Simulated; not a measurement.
# BBrH4O4: a relaxation

Wanted: the relaxed geometry, from a rough start. Meant to form: B1–O6, H5–Br2; to break: B1–Br2, H5–O6. The start is a guess near the saddle point, from which both ends are pulled out.

Program: an electronic-structure code. Level of theory: UKS PBE0-D4/def2-SVP. These are calculated values, not measurements.

### 1 The system as given

Bond lengths: B1–Br2 2.385 Å, B1–O3 1.330 Å, B1–O4 1.346 Å, B1–O6 1.752 Å, O6–O7 1.396 Å, O3–H8 0.954 Å, O4–H9 0.955 Å, O7–H10 0.976 Å. Angles: Br2–B1–O3 109.2°, Br2–B1–O4 109.0°, Br2–B1–O6 86.1°, O3–B1–O4 126.0°, O3–B1–O6 113.5°, O4–B1–O6 105.7°, B1–O3–H8 120.3°, B1–O4–H9 116.7°, B1–O6–O7 112.4°, O6–O7–H10 104.6°.

Coordinates:

```xyz
10

B    -0.1550   -0.4128    0.3721
Br    2.1963   -0.8126    0.3747
O    -0.6149   -0.4972    1.6168
O    -0.6982   -0.9947   -0.7138
H     1.4797    0.9412   -0.2353
O     0.2454    1.2212   -0.1156
O    -0.3225    1.5645   -1.3443
H    -0.2197    0.0222    2.3120
H    -1.2585   -1.7523   -0.5594
H    -0.6526    0.7205   -1.7073
```

### 2 A restrained relaxation towards end A

Springs on the bonds that form and break draw the guess towards this end; the thresholds are loose.

File input.yaml:

```yaml
crystal:
  periodic: [false, false, false]
  atoms:
    - { symbol: B, position_ang: [-0.155, -0.4128, 0.3721] }
    - { symbol: Br, position_ang: [2.1963, -0.8126, 0.3747] }
    - { symbol: O, position_ang: [-0.6149, -0.4972, 1.6168] }
    - { symbol: O, position_ang: [-0.6982, -0.9947, -0.7138] }
    - { symbol: H, position_ang: [1.4797, 0.9412, -0.2353] }
    - { symbol: O, position_ang: [0.2454, 1.2212, -0.1156] }
    - { symbol: O, position_ang: [-0.3225, 1.5645, -1.3443] }
    - { symbol: H, position_ang: [-0.2197, 0.0222, 2.312] }
    - { symbol: H, position_ang: [-1.2585, -1.7523, -0.5594] }
    - { symbol: H, position_ang: [-0.6526, 0.7205, -1.7073] }
magnetization:
  spin_polarized: true
basis:
  gaussian: { orbitals: def2-SVP }
hamiltonian:
  xc: pbe0
  dispersion: d4
relax:
  f_tol: 0.15
  max_steps: 25
  restrain:
    - { distance: [0, 5], at: 2.8, k: 30.0 }
    - { distance: [4, 1], at: 2.81, k: 30.0 }
    - { distance: [0, 1], at: 2.04, k: 30.0 }
    - { distance: [4, 5], at: 0.97, k: 30.0 }
```

Started as:

```sh
dft run input.yaml --threads 4 --pin off --max-ram 5120MiB --backend cpu --events-out ev --progress --plain --runs-dir out
```

What it wrote:

```text
Warning: RAYON_NUM_THREADS=4 ignored (pool sized by the plan → 4); use --threads N
The last accepted step is kept in <dir> (removed where the run ends without a failure and the disk answers)
Engine: dft, aarch64-unknown-linux-gnu
Functional definition: PBE0
  parameter a = 0.25
  parameter kappa = 0.804
  parameter beta = 0.06672455060314922
  exchange = (1 - a)*pbe_x(kappa = kappa, mu = beta*pi^2/3) + a*exact_x
  correlation = pbe_c(beta = beta)
1282 factors; integrals over basis functions are off by at most 3.2e-4 eV
mean field evaluation 1: about -78936.6793 eV, gradient 4.4e1 eV
mean field evaluation 2: about -78931.5296 eV, gradient 5.8e1 eV
mean field evaluation 4: about -78943.1457 eV, gradient 2.1e0 eV
mean field evaluation 8: about -78943.2177 eV, gradient 8.2e-2 eV
mean field evaluation 16: about -78943.2177 eV, gradient 4.4e-5 eV
mean field -78943.21769053 eV, -2901.1097404923 hartree, gradient 4.4e-5 eV, S^2 0.000000; 0 other end points of the search recorded, 0 dependent functions left out
the calculation of the forces begins
reference -78943.21771389 eV, -2901.1097413505 hartree; 38, 38 occupied and 84, 84 virtual orbitals, 1282 factors
relax step   1: F+E_penalty+E_count = -78943.40113252 eV  Δ(F+E_penalty+E_count) = +0.000e0 eV  max|allowed force component| = 2.840e0 eV/Å  E_restraint = 29.71237797 eV  max|allowed force component, restraints' pulls added| = 2.960e1 eV/Å  Δτ_max = 0.0000 Å  (31 SCF iters, accepted)
  distance B 0 - O 5 = 1.7516 Å
  distance H 4 - Br 1 = 1.9903 Å
  distance B 0 - Br 1 = 2.3850 Å
  distance H 4 - O 5 = 1.2713 Å
these checks for a lower state are left out or cut short: starts, cluster_reference, orbital_swaps, neighbouring_geometries, increment
1282 factors; integrals over basis functions are off by at most 5.2e-4 eV
mean field -78943.40483542 eV, -2901.1166179400 hartree, gradient 9.4e-6 eV, S^2 0.000000; 0 other end points of the search recorded, 0 dependent functions left out
the calculation of the forces begins
reference -78943.40485869 eV, -2901.1166187951 hartree; 38, 38 occupied and 84, 84 virtual orbitals, 1282 factors
relax step   2: F+E_penalty+E_count = -78943.58782543 eV  Δ(F+E_penalty+E_count) = -1.867e-1 eV  max|allowed force component| = 3.119e0 eV/Å  E_restraint = 12.97332797 eV  max|allowed force component, restraints' pulls added| = 2.127e1 eV/Å  Δτ_max = 0.1949 Å  (37 SCF iters, accepted)
  distance B 0 - O 5 = 2.0653 Å
  distance H 4 - Br 1 = 2.3115 Å
  distance B 0 - Br 1 = 2.2841 Å
  distance H 4 - O 5 = 1.1002 Å
these checks for a lower state are left out or cut short: starts, cluster_reference, orbital_swaps, neighbouring_geometries, increment
1282 factors; integrals over basis functions are off by at most 6.2e-4 eV
mean field evaluation 32: about -78943.5586 eV, gradient 2.6e-5 eV
mean field -78943.55857568 eV, -2901.1222677902 hartree, gradient 2.6e-5 eV, S^2 0.000000; 0 other end points of the search recorded, 0 dependent functions left out
the calculation of the forces begins
reference -78943.55859866 eV, -2901.1222686348 hartree; 38, 38 occupied and 84, 84 virtual orbitals, 1282 factors
relax step   3: F+E_penalty+E_count = -78943.73990861 eV  Δ(F+E_penalty+E_count) = -1.521e-1 eV  max|allowed force component| = 1.819e0 eV/Å  E_restraint = 3.83386181 eV  max|allowed force component, restraints' pulls added| = 1.136e1 eV/Å  Δτ_max = 0.1950 Å  (36 SCF iters, accepted)
  distance B 0 - O 5 = 2.3891 Å
  distance H 4 - Br 1 = 2.5439 Å
  distance B 0 - Br 1 = 2.1662 Å
  distance H 4 - O 5 = 0.9755 Å
these checks for a lower state are left out or cut short: starts, cluster_reference, orbital_swaps, neighbouring_geometries, increment
1282 factors; integrals over basis functions are off by at most 6.7e-4 eV
mean field -78943.77068641 eV, -2901.1300627158 hartree, gradient 2.6e-5 eV, S^2 0.000000; 0 other end points of the search recorded, 0 dependent functions left out
the calculation of the forces begins
reference -78943.77070925 eV, -2901.1300635554 hartree; 38, 38 occupied and 84, 84 virtual orbitals, 1282 factors
relax step   4: F+E_penalty+E_count = -78943.94729886 eV  Δ(F+E_penalty+E_count) = -2.074e-1 eV  max|allowed force component| = 1.189e0 eV/Å  E_restraint = 0.05716274 eV  max|allowed force component, restraints' pulls added| = 1.188e0 eV/Å  Δτ_max = 0.1958 Å  (38 SCF iters, accepted)
  distance B 0 - O 5 = 2.7460 Å
  distance H 4 - Br 1 = 2.7969 Å
  distance B 0 - Br 1 = 2.0142 Å
  distance H 4 - O 5 = 0.9623 Å
these checks for a lower state are left out or cut short: starts, cluster_reference, orbital_swaps, neighbouring_geometries, increment
1282 factors; integrals over basis functions are off by at most 6.2e-4 eV
mean field -78943.97475716 eV, -2901.1375621776 hartree, gradient 2.7e-5 eV, S^2 0.000000; 0 other end points of the search recorded, 0 dependent functions left out
the calculation of the forces begins
reference -78943.97477977 eV, -2901.1375630086 hartree; 38, 38 occupied and 84, 84 virtual orbitals, 1282 factors
relax step   5: F+E_penalty+E_count = -78944.15141086 eV  Δ(F+E_penalty+E_count) = -2.041e-1 eV  max|allowed force component| = 1.112e0 eV/Å  E_restraint = 0.02057706 eV  max|allowed force component, restraints' pulls added| = 1.112e0 eV/Å  Δτ_max = 0.2000 Å  (38 SCF iters, accepted)
  distance B 0 - O 5 = 2.7732 Å
  distance H 4 - Br 1 = 2.8073 Å
  distance B 0 - Br 1 = 2.0146 Å
  distance H 4 - O 5 = 0.9701 Å
these checks for a lower state are left out or cut short: starts, cluster_reference, orbital_swaps, neighbouring_geometries, increment
1282 factors; integrals over basis functions are off by at most 6.5e-4 eV
mean field -78944.12112996 eV, -2901.1429412790 hartree, gradient 1.5e-5 eV, S^2 0.000000; 0 other end points of the search recorded, 0 dependent functions left out
the calculation of the forces begins
reference -78944.12115254 eV, -2901.1429421086 hartree; 38, 38 occupied and 84, 84 virtual orbitals, 1282 factors
relax step   6: F+E_penalty+E_count = -78944.29615929 eV  Δ(F+E_penalty+E_count) = -1.447e-1 eV  max|allowed force component| = 1.024e0 eV/Å  E_restraint = 0.01492949 eV  max|allowed force component, restraints' pulls added| = 8.377e-1 eV/Å  Δτ_max = 0.1931 Å  (32 SCF iters, accepted)
  distance B 0 - O 5 = 2.8014 Å
  distance H 4 - Br 1 = 2.8161 Å
  distance B 0 - Br 1 = 2.0094 Å
  distance H 4 - O 5 = 0.9741 Å
these checks for a lower state are left out or cut short: starts, cluster_reference, orbital_swaps, neighbouring_geometries, increment
1282 factors; integrals over basis functions are off by at most 6.5e-4 eV
mean field -78944.19417468 eV, -2901.1456256228 hartree, gradient 9.4e-6 eV, S^2 0.000000; 0 other end points of the search recorded, 0 dependent functions left out
the calculation of the forces begins
reference -78944.19419722 eV, -2901.1456264511 hartree; 38, 38 occupied and 84, 84 virtual orbitals, 1282 factors
relax step   7: F+E_penalty+E_count = -78944.36894285 eV  Δ(F+E_penalty+E_count) = -7.278e-2 eV  max|allowed force component| = 1.253e0 eV/Å  E_restraint = 0.01396628 eV  max|allowed force component, restraints' pulls added| = 1.253e0 eV/Å  Δτ_max = 0.1945 Å  (33 SCF iters, accepted)
  distance B 0 - O 5 = 2.8013 Å
  distance H 4 - Br 1 = 2.8122 Å
  distance B 0 - Br 1 = 2.0098 Å
  distance H 4 - O 5 = 0.9738 Å
these checks for a lower state are left out or cut short: starts, cluster_reference, orbital_swaps, neighbouring_geometries, increment
1282 factors; integrals over basis functions are off by at most 7.0e-4 eV
mean field evaluation 64: about -78943.7783 eV, gradient 7.6e0 eV
mean field -78944.25746627 eV, -2901.1479515460 hartree, gradient 1.6e-5 eV, S^2 0.000000; 0 other end points of the search recorded, 0 dependent functions left out
the calculation of the forces begins
reference -78944.25748867 eV, -2901.1479523690 hartree; 38, 38 occupied and 84, 84 virtual orbitals, 1282 factors
relax step   8: F+E_penalty+E_count = -78944.43313246 eV  Δ(F+E_penalty+E_count) = -6.419e-2 eV  max|allowed force component| = 9.499e-1 eV/Å  E_restraint = 0.01443546 eV  max|allowed force component, restraints' pulls added| = 4.296e-1 eV/Å  Δτ_max = 0.2000 Å  (33 SCF iters, accepted)
  distance B 0 - O 5 = 2.7980 Å
  distance H 4 - Br 1 = 2.8110 Å
  distance B 0 - Br 1 = 2.0092 Å
  distance H 4 - O 5 = 0.9727 Å
these checks for a lower state are left out or cut short: starts, cluster_reference, orbital_swaps, neighbouring_geometries, increment
1282 factors; integrals over basis functions are off by at most 7.2e-4 eV
mean field -78944.27607156 eV, -2901.1486352777 hartree, gradient 1.6e-5 eV, S^2 0.000000; 0 other end points of the search recorded, 0 dependent functions left out
the calculation of the forces begins
reference -78944.27609388 eV, -2901.1486360978 hartree; 38, 38 occupied and 84, 84 virtual orbitals, 1282 factors
relax step   9: F+E_penalty+E_count = -78944.45279234 eV  Δ(F+E_penalty+E_count) = -1.966e-2 eV  max|allowed force component| = 9.783e-1 eV/Å  E_restraint = 0.01529790 eV  max|allowed force component, restraints' pulls added| = 1.174e-1 eV/Å  Δτ_max = 0.1271 Å  (32 SCF iters, accepted)
  distance B 0 - O 5 = 2.7968 Å
  distance H 4 - Br 1 = 2.8095 Å
  distance B 0 - Br 1 = 2.0082 Å
  distance H 4 - O 5 = 0.9694 Å
these checks for a lower state are left out or cut short: starts, cluster_reference, orbital_swaps, neighbouring_geometries, increment
1282 factors; integrals over basis functions are off by at most 7.3e-4 eV
mean field -78944.26390972 eV, -2901.1481883381 hartree, gradient 9.3e-6 eV, S^2 0.000000; 0 other end points of the search recorded, 0 dependent functions left out
the calculation of the forces begins
reference -78944.26393206 eV, -2901.1481891591 hartree; 38, 38 occupied and 84, 84 virtual orbitals, 1282 factors
relax step  10: F+E_penalty+E_count = -78944.44064263 eV  Δ(F+E_penalty+E_count) = +1.215e-2 eV  max|allowed force component| = 9.996e-1 eV/Å  E_restraint = 0.02114474 eV  max|allowed force component, restraints' pulls added| = 1.264e0 eV/Å  Δτ_max = 0.1972 Å  (34 SCF iters, rejected (line search))
  distance B 0 - O 5 = 2.8027 Å
  distance H 4 - Br 1 = 2.8215 Å
  distance B 0 - Br 1 = 2.0090 Å
  distance H 4 - O 5 = 0.9875 Å
these checks for a lower state are left out or cut short: starts, cluster_reference, orbital_swaps, neighbouring_geometries, increment
1282 factors; integrals over basis functions are off by at most 7.2e-4 eV
mean field -78944.28297315 eV, -2901.1488889065 hartree, gradient 9.6e-6 eV, S^2 0.000000; 0 other end points of the search recorded, 0 dependent functions left out
the calculation of the forces begins
reference -78944.28299543 eV, -2901.1488897251 hartree; 38, 38 occupied and 84, 84 virtual orbitals, 1282 factors
relax step  11: F+E_penalty+E_count = -78944.45992088 eV  Δ(F+E_penalty+E_count) = -7.129e-3 eV  max|allowed force component| = 9.412e-1 eV/Å  E_restraint = 0.01556962 eV  max|allowed force component, restraints' pulls added| = 2.570e-1 eV/Å  Δτ_max = 0.0939 Å  (33 SCF iters, accepted)
  distance B 0 - O 5 = 2.7975 Å
  distance H 4 - Br 1 = 2.8102 Å
  distance B 0 - Br 1 = 2.0080 Å
  distance H 4 - O 5 = 0.9731 Å
these checks for a lower state are left out or cut short: starts, cluster_reference, orbital_swaps, neighbouring_geometries, increment
1282 factors; integrals over basis functions are off by at most 7.3e-4 eV
mean field evaluation 96: about -78944.2804 eV, gradient 6.1e-4 eV
mean field -78944.28044816 eV, -2901.1487961147 hartree, gradient 7.5e-6 eV, S^2 0.000000; 0 other end points of the search recorded, 0 dependent functions left out
the calculation of the forces begins
reference -78944.28047032 eV, -2901.1487969290 hartree; 38, 38 occupied and 84, 84 virtual orbitals, 1282 factors
relax step  12: F+E_penalty+E_count = -78944.45900651 eV  Δ(F+E_penalty+E_count) = +9.144e-4 eV  max|allowed force component| = 1.042e0 eV/Å  E_restraint = 0.01526128 eV  max|allowed force component, restraints' pulls added| = 8.593e-2 eV/Å  Δτ_max = 0.1000 Å  (32 SCF iters, accepted)
  distance B 0 - O 5 = 2.7980 Å
  distance H 4 - Br 1 = 2.8111 Å
  distance B 0 - Br 1 = 2.0082 Å
  distance H 4 - O 5 = 0.9698 Å
1282 factors; integrals over basis functions are off by at most 7.3e-4 eV
mean field -78944.28044816 eV, -2901.1487961147 hartree, gradient 7.5e-6 eV, S^2 0.000000; 1 other end points of the search recorded, 0 dependent functions left out
the calculation of the forces begins
reference -78944.28047032 eV, -2901.1487969290 hartree; 38, 38 occupied and 84, 84 virtual orbitals, 1282 factors
Total energy: -78944.45902867 eV, -2901.1553588273 hartree
Atom 0 at    -0.013485    -0.867882     0.557684 Å, force     1.042045     0.035305    -0.147891 eV/Å
Atom 1 at     1.991188    -0.875720     0.439231 Å, force    -0.901467    -0.016184     0.087616 eV/Å
Atom 2 at    -0.628576    -0.728347     1.740589 Å, force    -0.019977    -0.006662     0.006102 eV/Å
Atom 3 at    -0.675039    -1.101225    -0.598663 Å, force    -0.065138     0.014362     0.041872 eV/Å
Atom 4 at     1.103725     1.689159    -0.293086 Å, force     0.003919     0.019819    -0.035808 eV/Å
Atom 5 at     0.143741     1.750307    -0.416613 Å, force    -0.041548    -0.097680     0.070496 eV/Å
Atom 6 at    -0.009990     1.360090    -1.766849 Å, force     0.032055     0.076453    -0.074391 eV/Å
Atom 7 at    -0.018862    -0.555231     2.464486 Å, force    -0.018572     0.002693     0.057390 eV/Å
Atom 8 at    -1.631587    -1.095865    -0.461798 Å, force    -0.030124    -0.011318    -0.002209 eV/Å
Atom 9 at    -0.261115     0.424714    -1.665082 Å, force    -0.001193    -0.016785    -0.003176 eV/Å
Dipole moment:    -0.159921    -0.335182     0.454746 e Å
```

Run time: 71 s. Hardware: 4 threads of Arm Neoverse N1, shared host; peak memory 0.49 GiB.

Relaxation path:

```
step  energy from step 1 (eV)  largest force component (eV/Å)
   1                   0.0000                          2.8405
   2                  -0.1867                          3.1192
   3                  -0.3388                          1.8194
   4                  -0.5462                          1.1886
   5                  -0.7503                          1.1124
   6                  -0.8950                          1.0240
   7                  -0.9678                          1.2530
   8                  -1.0320                          0.9499
   9                  -1.0517                          0.9783
 10x                  -1.0395                          0.9996
  11                  -1.0588                          0.9412
  12                  -1.0579                          1.0420
```

Step 1 is the start. 1 step was tried and not accepted (marked x). Energies and forces in the table leave out the springs, which the log lists apart; the run stops on the force with the springs' pull added.

After: Bond lengths: B1–Br2 2.008 Å, B1–O3 1.341 Å, B1–O4 1.352 Å, H5–O6 0.970 Å, O6–O7 1.414 Å, O3–H8 0.962 Å, O4–H9 0.966 Å, O7–H10 0.974 Å. Angles: Br2–B1–O3 120.7°, Br2–B1–O4 115.9°, O3–B1–O4 123.2°, B1–O3–H8 113.1°, B1–O4–H9 111.2°, H5–O6–O7 102.2°, O6–O7–H10 101.1°.

Pairs that crossed the distance rule for bonds on the way: came closer H5–O6; moved apart B1–O6.

### 3 End point A

It starts where the restrained run ended.

File input.yaml:

```yaml
crystal:
  periodic: [false, false, false]
  atoms:
    - { symbol: B, position_ang: [-0.013485, -0.867882, 0.557684] }
    - { symbol: Br, position_ang: [1.991188, -0.87572, 0.439231] }
    - { symbol: O, position_ang: [-0.628576, -0.728347, 1.740589] }
    - { symbol: O, position_ang: [-0.675039, -1.101225, -0.598663] }
    - { symbol: H, position_ang: [1.103725, 1.689159, -0.293086] }
    - { symbol: O, position_ang: [0.143741, 1.750307, -0.416613] }
    - { symbol: O, position_ang: [-0.00999, 1.36009, -1.766849] }
    - { symbol: H, position_ang: [-0.018862, -0.555231, 2.464486] }
    - { symbol: H, position_ang: [-1.631587, -1.095865, -0.461798] }
    - { symbol: H, position_ang: [-0.261115, 0.424714, -1.665082] }
magnetization:
  spin_polarized: true
basis:
  gaussian: { orbitals: def2-SVP }
hamiltonian:
  xc: pbe0
  dispersion: d4
relax:
  f_tol: 0.03
  max_steps: 50
```

Started as:

```sh
dft run input.yaml --threads 4 --pin off --max-ram 5120MiB --backend cpu --events-out ev --progress --plain --runs-dir out
```

What it wrote (excerpt; [...] marks lines left out):

```text
Warning: RAYON_NUM_THREADS=4 ignored (pool sized by the plan → 4); use --threads N
[...]
[... 1 set-up line as earlier in the session ...]
[...]
1277 factors; integrals over basis functions are off by at most 3.8e-4 eV
[...]
mean field -78944.28047129 eV, -2901.1487969646 hartree, gradient 2.3e-5 eV, S^2 0.000000; 0 other end points of the search recorded, 0 dependent functions left out
[...]
reference -78944.28049376 eV, -2901.1487977905 hartree; 38, 38 occupied and 84, 84 virtual orbitals, 1277 factors
relax step   1: F+E_penalty+E_count = -78944.45902963 eV  Δ(F+E_penalty+E_count) = +0.000e0 eV  max|allowed force component| = 1.042e0 eV/Å  Δτ_max = 0.0000 Å  (31 SCF iters, accepted)
[...]
relax step   6: F+E_penalty+E_count = -78944.50035544 eV  Δ(F+E_penalty+E_count) = -2.524e-4 eV  max|allowed force component| = 3.745e-2 eV/Å  Δτ_max = 0.0055 Å  (28 SCF iters, accepted)
[...]
Total energy: -78944.50048376 eV, -2901.1568822737 hartree
Atom 0 at     0.031297    -0.857238     0.544683 Å, force    -0.011284    -0.000735    -0.002301 eV/Å
Atom 1 at     1.970641    -0.960561     0.467802 Å, force    -0.005045    -0.000523     0.002377 eV/Å
Atom 2 at    -0.619655    -0.692029     1.712499 Å, force     0.014580     0.002453     0.002954 eV/Å
Atom 3 at    -0.649610    -1.097577    -0.606536 Å, force     0.012741    -0.002677    -0.014193 eV/Å
Atom 4 at     1.096241     1.757346    -0.321153 Å, force     0.004079    -0.001504    -0.000504 eV/Å
Atom 5 at     0.133557     1.660144    -0.369031 Å, force    -0.002911     0.000581     0.002639 eV/Å
Atom 6 at    -0.062083     1.374169    -1.741822 Å, force    -0.002107    -0.000469    -0.002242 eV/Å
Atom 7 at    -0.038861    -0.536107     2.463271 Å, force    -0.006524     0.000353     0.002640 eV/Å
Atom 8 at    -1.603228    -1.067780    -0.453742 Å, force    -0.003368     0.000034     0.008703 eV/Å
Atom 9 at    -0.258297     0.419633    -1.696071 Å, force    -0.000161     0.002488    -0.000073 eV/Å
Dipole moment:    -0.073714    -0.228920     0.397885 e Å
```

Run time: 43 s. Hardware: 4 threads of Arm Neoverse N1, shared host; peak memory 0.48 GiB.

The steps of the relaxation:

```
step  energy from step 1 (eV)  largest force component (eV/Å)
   1                   0.0000                          1.0421
   2                  -0.0308                          0.5313
   3                  -0.0381                          0.2024
   4                  -0.0400                          0.0876
   5                  -0.0411                          0.0649
   6                  -0.0413                          0.0374
   7                  -0.0414                          0.0146
```

Step 1 is the start.

After: Bond lengths: B1–Br2 1.944 Å, B1–O3 1.347 Å, B1–O4 1.359 Å, H5–O6 0.969 Å, O6–O7 1.416 Å, O3–H8 0.962 Å, O4–H9 0.966 Å, O7–H10 0.976 Å. Angles: Br2–B1–O3 121.5°, Br2–B1–O4 117.2°, O3–B1–O4 120.9°, B1–O3–H8 113.9°, B1–O4–H9 110.8°, H5–O6–O7 101.9°, O6–O7–H10 100.4°.

(Continued in part 2 of 2.)
